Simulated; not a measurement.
# AcSi (CrB type): the equilibrium volume

Aim: the volume at which the pressure of AcSi (CrB type) vanishes. This structure was made by substitution into a known type, so it needn't be the compound's stable form.

Method: DFT PBEsol, scalar-relativistic, plane waves, PAW.

## 1. Starting point

The structure is orthorhombic, space group Cmcm (No. 63). The conventional cell has a = 4.587 Å, b = 12.120 Å, c = 4.520 Å, α = 90.00°, β = 90.00°, γ = 90.00°. Around Ac (site symmetry m2m) lie 7 Si at 3.37 to 3.52 Å. Si (site symmetry m2m) is surrounded by 2 Si at 2.74 Å and 7 Ac at 3.37 to 3.52 Å.

As a file:

```cif
data_structure
_symmetry_space_group_name_H-M 'P 1'
_symmetry_Int_Tables_number 1
_cell_length_a 6.4796
_cell_length_b 6.4796
_cell_length_c 4.5195
_cell_angle_alpha 90.000
_cell_angle_beta 90.000
_cell_angle_gamma 138.544
_cell_volume 125.63
loop_
_atom_site_label
_atom_site_type_symbol
_atom_site_fract_x
_atom_site_fract_y
_atom_site_fract_z
_atom_site_occupancy
Ac1 Ac 0.85475 0.14525 0.25000 1
Ac2 Ac 0.14525 0.85475 0.75000 1
Si1 Si 0.56400 0.43600 0.25000 1
Si2 Si 0.43600 0.56400 0.75000 1
```

## 2. The first run (PBEsol, 4×4×4 mesh)

File input.yaml:

```yaml
crystal:
  lattice:
    - [2.2933357102, -6.0602216233, 0.0]
    - [2.2933357102, 6.0602216233, 0.0]
    - [0.0, 0.0, 4.5195238566]
  atoms:
    - { symbol: Ac, position: [0.85475, 0.14525, 0.25] }
    - { symbol: Ac, position: [0.14525, 0.85475, 0.75] }
    - { symbol: Si, position: [0.564, 0.436, 0.25] }
    - { symbol: Si, position: [0.436, 0.564, 0.75] }
basis:
  ecutwfc: 600
  ecutrho_ratio: 5
kpoints:
  mp_grid: { grid: [4, 4, 4] }
hamiltonian:
  xc: pbesol
scf:
  occupations: { method: gaussian, width: 0.05 }
output:
  forces: true
  stress: true
  eigenvalues: true
```

The log of the run (excerpt; [...] marks lines left out):

```text
Warning: RAYON_NUM_THREADS=4 ignored (pool sized by the plan → 4); use --threads N
[...]
Pseudopotentials: kind: paw
Pseudopotential: Ac, paw, valence charge 21, recommended cutoff 590 eV (normal), Ac.paw
Pseudopotential: Si, paw, valence charge 4, recommended cutoff 420 eV (normal), Si.paw
Functional definition: PBEsol
[...]
Crystal: 4 atoms, lattice volume = 125.626 Å³
Basis set: ecut = 600 eV, 4191 PW (Γ), exchange–correlation on 120×120×90 points (8 copies of the dense FFT grid, shifted against one another)
Bands: 30, of which v1, the nominal top of the filled ones, is band 25 counted from 1 (24 counted from 0)
Symmetry: 8 space group operations
Space group: Cmcm (ITA 63), of the structure as read, at distance tolerance 5.0e-5 Å
k-points: 21 of 64
[...]
SCF iter   1: F=—  HF=-32961.894642 eV  |F-HF|=—  |Δ(HF+E_count)|=         —  Δρ=1.62e-2  dr2=3.16e-1  ethr=3.10e-3  ⟨swp⟩=9.5  Hψ=3184  notcnv=0
[...]
SCF iter   7: F=-32961.821687 eV  HF=-32961.821687 eV  |F-HF|=2.54e-8  |Δ(HF+E_count)|=   1.08e-7  Δρ=5.51e-6  dr2=5.87e-8  ethr=2.00e-10  ⟨swp⟩=8.8  Hψ=3805  notcnv=0
[...]
SCF converged after 7 iterations
Free energy (F): -32961.821687 eV
[...]
E sigma→0 (E₀):  -32961.819489 eV
Entropy (-TS):   -0.004395 eV (-1.099 meV/atom)
Fermi energy:    10.893577 eV
[...]
--- Forces (eV/Å), atoms counted from 1 ---
  atom   1  Ac    -0.00000000    -0.57550828    -0.00000000
  atom   2  Ac     0.00000000     0.57550828     0.00000000
  atom   3  Si     0.00000000     0.23788268     0.00000000
  atom   4  Si    -0.00000000    -0.23788268    -0.00000000
[...]
--- Stress (GPa, compression-positive) ---
       -3.413596      -0.000000       0.000000
       -0.000000      -6.737878       0.000000
        0.000000       0.000000      -9.347646
  P = ⅓ Tr σ = -6.4997 GPa (-64.997 kbar)
--- Band table (eV; the first three rows and the last of 21) ---
[...]
```

Wall time 5.1 s (4 threads of an x86-64 CPU, shared host); peak memory 0.81 GiB.

This gives: volume 31.406 Å³/atom, pressure -6.50 GPa, metallic.

## 3. Shape and atoms relaxed at this volume (PBEsol, 4×4×4 mesh)

Edit input.yaml of step 2 so:

```diff
@@ -23 +23,5 @@
   eigenvalues: true
+relax:
+  f_tol: 0.04
+  max_steps: 40
+  cell: { stress_tol: 0.4, fix: [volume] }
```

The log of the run:

```text
Warning: RAYON_NUM_THREADS=4 ignored (pool sized by the plan → 4); use --threads N
Engine: dft, x86_64-unknown-linux-gnu
[... 4 set-up lines as earlier in the session ...]
  exchange = pbesol_x
  correlation = pbesol_c
Crystal: 4 atoms, lattice volume = 125.626 Å³
Basis set: ecut = 600 eV, 4191 PW (Γ), exchange–correlation on 120×120×90 points (8 copies of the dense FFT grid, shifted against one another)
Bands: 30, of which v1, the nominal top of the filled ones, is band 25 counted from 1 (24 counted from 0)
[... 2 set-up lines as earlier in the session ...]
k-points: 21 of 64
Non-local potential: Ac, projectors of the file, l = 0: 3, l = 1: 3, l = 2: 3, l = 3: 3
Non-local potential: Si, projectors of the file, l = 0: 2, l = 1: 2, l = 2: 2
PAW form: soft (Blöchl's): semilocal exchange-correlation on the pseudo side does not see the compensation charge
PAW frozen core: Ac, regenerated for the run's functional, and the local potential with it (the file was generated under x = pbe(κ = 0.804, μ = 0.2195149727645171), c = pbe(β = 0.06672455060314922))
PAW frozen core: Si, regenerated for the run's functional, and the local potential with it (the file was generated under x = pbe(κ = 0.804, μ = 0.2195149727645171), c = pbe(β = 0.06672455060314922))
PAW one-centre angular grid: Ac, 590 points (default); XC on 64 Gauss nodes
PAW one-centre angular grid: Si, 110 points (default); XC on 64 Gauss nodes
Initial density: superposition of atomic densities (chi_scale 0.1, normalization cell, long waves kept (reshape's long-wave potential 0.01 eV rms))
Initial wavefunctions: pseudopotential atomic-orbital guess
Functional: x = pbesol(κ = 0.804, μ = 0.12345679012345678), c = pbesol(β = 0.046)
SCF iter   1: F=—  HF=-32961.894642 eV  |F-HF|=—  |Δ(HF+E_count)|=         —  Δρ=1.62e-2  dr2=3.16e-1  ethr=3.10e-3  ⟨swp⟩=9.5  Hψ=3184  notcnv=0
preconditioner: auto → Kerker (q_TF=auto, 2.340 Å⁻¹)  [metal: Δε(μ)=0.038 eV  Ē_g=10.263 eV  σ=0.050 eV  W_gap=0.40  n_scr=26 (ndim 8)  ℏωp=16.9 eV  f_vac=0.000  D(μ)=3.32/eV (n_scr^D=26)]
SCF iter   2: F=—  HF=-32961.853192 eV  |F-HF|=—  |Δ(HF+E_count)|=   4.15e-2  Δρ=1.02e-2  dr2=1.41e-1  ethr=6.33e-4  ⟨swp⟩=1.8  Hψ=837  notcnv=0  defer=6
SCF iter   3: F=—  HF=-32961.822391 eV  |F-HF|=—  |Δ(HF+E_count)|=   3.08e-2  Δρ=1.15e-3  dr2=4.23e-3  ethr=2.81e-4  ⟨swp⟩=2.5  Hψ=873  notcnv=0  defer=13
SCF iter   4: F=—  HF=-32961.821772 eV  |F-HF|=—  |Δ(HF+E_count)|=   6.18e-4  Δρ=2.85e-4  dr2=2.49e-4  ethr=8.47e-6  ⟨swp⟩=2.0  Hψ=731  notcnv=0  defer=13
SCF iter   5: F=—  HF=-32961.821761 eV  |F-HF|=—  |Δ(HF+E_count)|=   1.14e-5  Δρ=6.79e-5  dr2=6.34e-6  ethr=4.99e-7  ⟨swp⟩=2.0  Hψ=873  notcnv=0  defer=13
SCF iter   6: F=—  HF=-32961.821687 eV  |F-HF|=—  |Δ(HF+E_count)|=   7.38e-5  Δρ=2.25e-5  dr2=1.01e-6  ethr=1.27e-8  ⟨swp⟩=2.2  Hψ=1083  notcnv=0  defer=13
SCF iter   7: F=-32961.821687 eV  HF=-32961.821687 eV  |F-HF|=2.55e-8  |Δ(HF+E_count)|=   1.08e-7  Δρ=5.52e-6  dr2=5.88e-8  ethr=2.00e-10  ⟨swp⟩=8.8  Hψ=3805  notcnv=0
SCF 1 converged in 7 iterations: F = -32961.821687 eV  dr2 = 5.88e-8
relax step   1: F+E_penalty+E_count = -32961.82168685 eV  Δ(F+E_penalty+E_count) = +0.000e0 eV  max|allowed force component| = 5.755e-1 eV/Å  Δτ_max = 0.0000 Å  P = -6.500 GPa  Ω = 125.626 Å³  fix = [volume]  reactions: volume -6.500 GPa  (7 SCF iters, dr2 threshold 1.00e-7 eV, accepted)
[... 13 lines left out ...]
relax step   2: F+E_penalty+E_count = -32961.95594370 eV  Δ(F+E_penalty+E_count) = -1.343e-1 eV  max|allowed force component| = 3.315e-1 eV/Å  Δτ_max = 0.1488 Å  P = -5.889 GPa  Ω = 125.626 Å³  energy of the carried Pulay correction = +2.092e-16 eV  fix = [volume]  reactions: volume -5.889 GPa  (7 SCF iters, dr2 threshold 4.00e-7 eV, accepted)
[... 9 lines left out ...]
relax step   3: F+E_penalty+E_count = -32961.99818991 eV  Δ(F+E_penalty+E_count) = -4.225e-2 eV  max|allowed force component| = 6.347e-2 eV/Å  Δτ_max = 0.0536 Å  P = -6.156 GPa  Ω = 125.626 Å³  energy of the carried Pulay correction = -1.433e-18 eV  fix = [volume]  reactions: volume -6.156 GPa  (5 SCF iters, dr2 threshold 4.00e-7 eV, accepted)
[... 7 lines left out ...]
relax step   4: F+E_penalty+E_count = -32962.00107544 eV  Δ(F+E_penalty+E_count) = -2.886e-3 eV  max|allowed force component| = 2.996e-2 eV/Å  Δτ_max = 0.0139 Å  P = -6.067 GPa  Ω = 125.626 Å³  energy of the carried Pulay correction = +2.063e-16 eV  fix = [volume]  reactions: volume -6.067 GPa  (4 SCF iters, dr2 threshold 2.52e-7 eV, accepted)
[... 8 lines left out ...]
relax step   5: F+E_penalty+E_count = -32962.00113514 eV  Δ(F+E_penalty+E_count) = -5.971e-5 eV  max|allowed force component| = 2.981e-2 eV/Å  Δτ_max = 0.0000 Å  P = -6.066 GPa  Ω = 125.626 Å³  fix = [volume]  reactions: volume -6.066 GPa  stress off target by 2.42e-1 GPa on what of the cell is left free  SCF on the basis re-selected at this cell (its energy is not comparable with the rows above)  (3 SCF iters)
basis re-selected at this cell: Δ(F+E_penalty+E_count) = -5.971e-5 eV, ΔP = +0.000 GPa vs the last step (what re-selecting the basis moved, of the pressure what is left beyond the Pulay correction that the steps carried, after the strain that the cell walked since its last selection, with what the two solves' SCF thresholds leave and, on support functions, any second-order correction that the steps lacked; it is no measure of the basis error at this ecutwfc). The dense FFT grid was sized anew with the basis: this SCF ran on 60×60×40 points, the steps before it on 60×60×45, so part of this shift can come from that change (see relax.cell in the input reference). This SCF's stress stands 2.42e-1 GPa from its target on what of the cell is left free (relax.cell.stress_tol is 4.00e-1 GPa) and its largest allowed force component is 2.98e-2 eV/Å (relax.f_tol is 4.00e-2 eV/Å): within both
SCF converged after 3 iterations
Free energy (F): -32962.001135 eV
Harris-Foulkes:  -32962.001135 eV  (|F-HF|=1.35e-9)
Internal energy: -32961.996835 eV  (E = F + TS)
E sigma→0 (E₀):  -32961.998985 eV
Entropy (-TS):   -0.004301 eV (-1.075 meV/atom)
Fermi energy:    10.945003 eV
--- Per-component energies (eV) ---
  E_band       = -1309.152078
  E_kinetic    = 866.385692
  E_local      = -7243.176357  (includes V_loc(G=0)·N_el)
  E_nonlocal   = 1317.692465
  E_hartree    = 2583.181954
  E_xc         = -1334.156532
  E_vxc        = -537.710027  (∫ρ·V_xc dr)
  E_paw        = -23955.082046  (= ΣΔE_a)
  E_vpaw       = -878.709511  (= ΣTr[D̂ρ^β])
  E_aug_tail   = 0.001348  (compensation charges beyond the density's cutoff)
  E_ewald      = -5197.382098
  E_core_change = 0.538739  (= ΣΔE_core)
  E_smearing   = -0.004301  (= −TS)
  E_closure    = 0.000000  (closes the sum)
  Σ components = -32962.001135   (vs F -32962.001135, Δ=0.00e0)
--- Forces (eV/Å), atoms counted from 1 ---
  atom   1  Ac    -0.00000000    -0.02981247    -0.00000000
  atom   2  Ac     0.00000000     0.02981247     0.00000000
  atom   3  Si     0.00000000    -0.00286010     0.00000000
  atom   4  Si    -0.00000000     0.00286010    -0.00000000
  max |Σ_I F_I| component: 3.90e-18 eV/Å
--- Stress (GPa, compression-positive) ---
       -6.227028      -0.000000      -0.000000
       -0.000000      -5.823903       0.000000
       -0.000000       0.000000      -6.148201
  P = ⅓ Tr σ = -6.0664 GPa (-60.664 kbar)
--- Band table (eV; the first three rows and the last of 21) ---
  k-point 0: bands = ["-63.5254", "-63.5254", "-63.5242", "-63.5241", "-63.5165", "-63.5163", "-63.5138", "-63.5138", "-63.5106", "-63.5106", "-24.3719", "-24.3108", "-4.5570", "-4.0827", "-4.0354", "-3.9947", "-3.7261", "-3.7143", "1.6678", "5.4957", "8.7084", "8.8637", "8.9471", "9.6398", "11.5926", "11.7342", "12.2175", "12.5681", "13.1325", "13.3781"]
[... 3 lines left out ...]
--- Relaxed structure (4 steps of the walk, 4 accepted, 1 SCFs on fresh bases) ---
  F+E_penalty+E_count = -32962.00113514 eV   max|allowed force component| = 2.981e-2 eV/Å   (the final SCF, on the basis selected at the relaxed cell)
  cell:  # Å, volume = 125.6258 Å³
    - [2.390132257342391, -6.09614522993931, 6.704930347083616e-19]
    - [2.390132257342391, 6.09614522993931, 6.704930347083541e-19]
    - [1.321354415130214e-18, -2.780738896499875e-33, 4.310936100948787]
  atoms:
    - { symbol: Ac, position: [0.8628713811016202, 0.13712861889837985, 0.25] }
    - { symbol: Ac, position: [0.13712861889837985, 0.8628713811016202, 0.75] }
    - { symbol: Si, position: [0.5596830739425299, 0.44031692605747014, 0.25] }
    - { symbol: Si, position: [0.44031692605747014, 0.5596830739425299, 0.75] }
```

Run time: 28 s. Hardware: 4 threads of an x86-64 CPU, shared host; peak memory 0.84 GiB.

The steps of the relaxation:

```csv
step,energy from step 1 (meV/atom),largest force component (eV/Å),pressure (GPa),volume (Å³/atom)
1,0.0,0.576,-6.50,31.406
2,-33.6,0.332,-5.89,31.406
3,-44.1,0.063,-6.16,31.406
4,-44.8,0.030,-6.07,31.406
5,-44.9,0.030,-6.07,31.406
```

Step 1 is the start. Step 5 repeats the geometry before it on a plane-wave basis chosen anew for the final cell, which leaves the energy as it was.

Read off: volume 31.406 Å³/atom, pressure -6.07 GPa, no gap.

## 4. Next volume: 30.136 Å³/atom, shape and atoms relaxed (PBEsol, 4×4×4 mesh)

File input.yaml:

```yaml
crystal:
  lattice:
    - [2.3574668731, -6.0128306244, 0.0]
    - [2.3574668731, 6.0128306244, 0.0]
    - [0.0, 0.0, 4.2520195353]
  atoms:
    - { symbol: Ac, position: [0.8628713811, 0.1371286189, 0.25] }
    - { symbol: Ac, position: [0.1371286189, 0.8628713811, 0.75] }
    - { symbol: Si, position: [0.5596830739, 0.4403169261, 0.25] }
    - { symbol: Si, position: [0.4403169261, 0.5596830739, 0.75] }
basis:
  ecutwfc: 600
  ecutrho_ratio: 5
kpoints:
  mp_grid: { grid: [4, 4, 4] }
hamiltonian:
  xc: pbesol
scf:
  occupations: { method: gaussian, width: 0.05 }
output:
  forces: true
  stress: true
  eigenvalues: true
relax:
  f_tol: 0.04
  max_steps: 40
  cell: { stress_tol: 0.4, fix: [volume] }
```

The log of the run:

```text
Warning: RAYON_NUM_THREADS=4 ignored (pool sized by the plan → 4); use --threads N
[... 7 set-up lines as earlier in the session ...]
Crystal: 4 atoms, lattice volume = 120.545 Å³
Basis set: ecut = 600 eV, 4065 PW (Γ), exchange–correlation on 120×120×80 points (8 copies of the dense FFT grid, shifted against one another)
Bands: 30, of which v1, the nominal top of the filled ones, is band 25 counted from 1 (24 counted from 0)
[... 1 set-up line as earlier in the session ...]
Space group: Cmcm (ITA 63), of the structure as read, at distance tolerance 4.9e-5 Å
k-points: 21 of 64
[... 10 set-up lines as earlier in the session ...]
SCF iter   1: F=—  HF=-32962.297621 eV  |F-HF|=—  |Δ(HF+E_count)|=         —  Δρ=1.72e-2  dr2=5.36e-1  ethr=3.10e-3  ⟨swp⟩=9.8  Hψ=3233  notcnv=0
preconditioner: auto → Resta (q_TF=auto, 2.356 Å⁻¹)  ε∞=3.8  [insulator: Δε(μ)=0.119 eV  Ē_g=10.353 eV  σ=0.050 eV  W_gap=0.61  n_scr=26 (ndim 8)  ℏωp=17.2 eV  f_vac=0.000  D(μ)=4.64/eV (n_scr^D=38)  ε∞_Penn≈3.8]
SCF iter   2: F=—  HF=-32962.196934 eV  |F-HF|=—  |Δ(HF+E_count)|=   1.01e-1  Δρ=9.88e-3  dr2=1.37e-1  ethr=1.07e-3  ⟨swp⟩=2.2  Hψ=889  notcnv=0  defer=16
SCF iter   3: F=—  HF=-32962.166855 eV  |F-HF|=—  |Δ(HF+E_count)|=   3.01e-2  Δρ=1.70e-3  dr2=3.83e-3  ethr=2.74e-4  ⟨swp⟩=2.2  Hψ=854  notcnv=0  defer=17
SCF iter   4: F=—  HF=-32962.166597 eV  |F-HF|=—  |Δ(HF+E_count)|=   2.59e-4  Δρ=3.71e-4  dr2=2.59e-4  ethr=7.66e-6  ⟨swp⟩=3.0  Hψ=1112  notcnv=0  defer=17
SCF iter   5: F=—  HF=-32962.166560 eV  |F-HF|=—  |Δ(HF+E_count)|=   3.65e-5  Δρ=7.78e-5  dr2=9.41e-6  ethr=5.19e-7  ⟨swp⟩=2.2  Hψ=1100  notcnv=0  defer=17
SCF iter   6: F=—  HF=-32962.166557 eV  |F-HF|=—  |Δ(HF+E_count)|=   3.64e-6  Δρ=1.51e-5  dr2=2.39e-7  ethr=1.88e-8  ⟨swp⟩=2.0  Hψ=739  notcnv=0  defer=17
SCF iter   7: F=-32962.166557 eV  HF=-32962.166557 eV  |F-HF|=1.46e-11  |Δ(HF+E_count)|=   5.18e-8  Δρ=3.29e-6  dr2=1.10e-8  ethr=2.00e-10  ⟨swp⟩=10.7  Hψ=3496  notcnv=0
SCF 1 converged in 7 iterations: F = -32962.166557 eV  dr2 = 1.10e-8
relax step   1: F+E_penalty+E_count = -32962.16655683 eV  Δ(F+E_penalty+E_count) = +0.000e0 eV  max|allowed force component| = 1.046e-1 eV/Å  Δτ_max = 0.0000 Å  P = -4.295 GPa  Ω = 120.545 Å³  fix = [volume]  reactions: volume -4.295 GPa  (7 SCF iters, dr2 threshold 1.00e-7 eV, accepted)
[... 11 lines left out ...]
relax step   2: F+E_penalty+E_count = -32962.16734427 eV  Δ(F+E_penalty+E_count) = -7.874e-4 eV  max|allowed force component| = 7.316e-2 eV/Å  Δτ_max = 0.0272 Å  P = -4.527 GPa  Ω = 120.545 Å³  energy of the carried Pulay correction = +9.805e-19 eV  fix = [volume]  reactions: volume -4.527 GPa  (5 SCF iters, dr2 threshold 4.00e-7 eV, accepted)
[... 9 lines left out ...]
relax step   3: F+E_penalty+E_count = -32962.16865029 eV  Δ(F+E_penalty+E_count) = -1.306e-3 eV  max|allowed force component| = 1.041e-2 eV/Å  Δτ_max = 0.0103 Å  P = -4.468 GPa  Ω = 120.545 Å³  energy of the carried Pulay correction = +1.755e-16 eV  fix = [volume]  reactions: volume -4.468 GPa  (5 SCF iters, dr2 threshold 3.35e-7 eV, accepted)
[... 8 lines left out ...]
relax step   4: F+E_penalty+E_count = -32962.16865078 eV  Δ(F+E_penalty+E_count) = -4.872e-7 eV  max|allowed force component| = 1.041e-2 eV/Å  Δτ_max = 0.0000 Å  P = -4.468 GPa  Ω = 120.545 Å³  fix = [volume]  reactions: volume -4.468 GPa  stress off target by 9.06e-2 GPa on what of the cell is left free  SCF on the basis re-selected at this cell (its energy is not comparable with the rows above)  (3 SCF iters)
basis re-selected at this cell: Δ(F+E_penalty+E_count) = -4.872e-7 eV, ΔP = -0.000 GPa vs the last step (what re-selecting the basis moved, of the pressure what is left beyond the Pulay correction that the steps carried, after the strain that the cell walked since its last selection, with what the two solves' SCF thresholds leave and, on support functions, any second-order correction that the steps lacked; it is no measure of the basis error at this ecutwfc). This SCF's stress stands 9.06e-2 GPa from its target on what of the cell is left free (relax.cell.stress_tol is 4.00e-1 GPa) and its largest allowed force component is 1.04e-2 eV/Å (relax.f_tol is 4.00e-2 eV/Å): within both
SCF converged after 3 iterations
Free energy (F): -32962.168651 eV
Harris-Foulkes:  -32962.168651 eV  (|F-HF|=4.95e-10)
Internal energy: -32962.165228 eV  (E = F + TS)
E sigma→0 (E₀):  -32962.166940 eV
Entropy (-TS):   -0.003423 eV (-0.856 meV/atom)
Fermi energy:    11.479109 eV
--- Per-component energies (eV) ---
  E_band       = -1278.145200
  E_kinetic    = 869.143696
  E_local      = -7128.135180  (includes V_loc(G=0)·N_el)
  E_nonlocal   = 1318.286573
  E_hartree    = 2540.451458
  E_xc         = -1335.459347
  E_vxc        = -539.434232  (∫ρ·V_xc dr)
  E_paw        = -23955.283354  (= ΣΔE_a)
  E_vpaw       = -878.911185  (= ΣTr[D̂ρ^β])
  E_aug_tail   = 0.001327  (compensation charges beyond the density's cutoff)
  E_ewald      = -5271.709140
  E_core_change = 0.538739  (= ΣΔE_core)
  E_smearing   = -0.003423  (= −TS)
  E_closure    = 0.000000  (closes the sum)
  Σ components = -32962.168651   (vs F -32962.168651, Δ=0.00e0)
--- Forces (eV/Å), atoms counted from 1 ---
  atom   1  Ac     0.00000000    -0.00134835     0.00000000
  atom   2  Ac     0.00000000     0.00134835     0.00000000
  atom   3  Si     0.00000000    -0.01040911     0.00000000
  atom   4  Si     0.00000000     0.01040911     0.00000000
  max |Σ_I F_I| component: 0.00e0 eV/Å
--- Stress (GPa, compression-positive) ---
       -4.431881       0.000000       0.000000
        0.000000      -4.558571       0.000000
        0.000000       0.000000      -4.413602
  P = ⅓ Tr σ = -4.4680 GPa (-44.680 kbar)
--- Band table (eV; the first three rows and the last of 21) ---
  k-point 0: bands = ["-62.8387", "-62.8387", "-62.8372", "-62.8371", "-62.8290", "-62.8287", "-62.8269", "-62.8269", "-62.8231", "-62.8230", "-23.7130", "-23.6396", "-3.9793", "-3.4664", "-3.3993", "-3.3464", "-3.0537", "-3.0346", "2.0858", "5.9787", "9.2432", "9.3888", "9.4677", "10.1162", "12.1815", "12.3203", "12.8529", "13.1529", "13.6656", "13.9858"]
[... 3 lines left out ...]
--- Relaxed structure (3 steps of the walk, 3 accepted, 1 SCFs on fresh bases) ---
  F+E_penalty+E_count = -32962.16865078 eV   max|allowed force component| = 1.041e-2 eV/Å   (the final SCF, on the basis selected at the relaxed cell)
  cell:  # Å, volume = 120.5452 Å³
    - [2.3581912174608632, -6.00754455083581, 0.0]
    - [2.3581912174608632, 6.00754455083581, 0.0]
    - [0.0, 0.0, 4.254453708385328]
  atoms:
    - { symbol: Ac, position: [0.8614718346870359, 0.13852816531296408, 0.24999999999999994] }
    - { symbol: Ac, position: [0.13852816531296408, 0.8614718346870359, 0.7499999999999997] }
    - { symbol: Si, position: [0.5601490442845666, 0.4398509557154335, 0.24999999999999994] }
    - { symbol: Si, position: [0.4398509557154335, 0.5601490442845666, 0.7499999999999997] }
```

Run time: 18 s. Hardware: 4 threads of an x86-64 CPU, shared host; peak memory 0.81 GiB.

Step by step:

```csv
step,energy from step 1 (meV/atom),largest force component (eV/Å),pressure (GPa),volume (Å³/atom)
1,0.0,0.105,-4.30,30.136
2,-0.2,0.073,-4.53,30.136
3,-0.5,0.010,-4.47,30.136
4,-0.5,0.010,-4.47,30.136
```

Step 1 is the start. Step 4 repeats the geometry before it on a plane-wave basis chosen anew for the final cell, which leaves the energy as it was. The run keeps the 8 symmetry operations that it found, so it can't reach a distortion that breaks them.

Result: volume 30.136 Å³/atom, pressure -4.47 GPa, a metal on this mesh.

(Continued in part 2 of 2.)
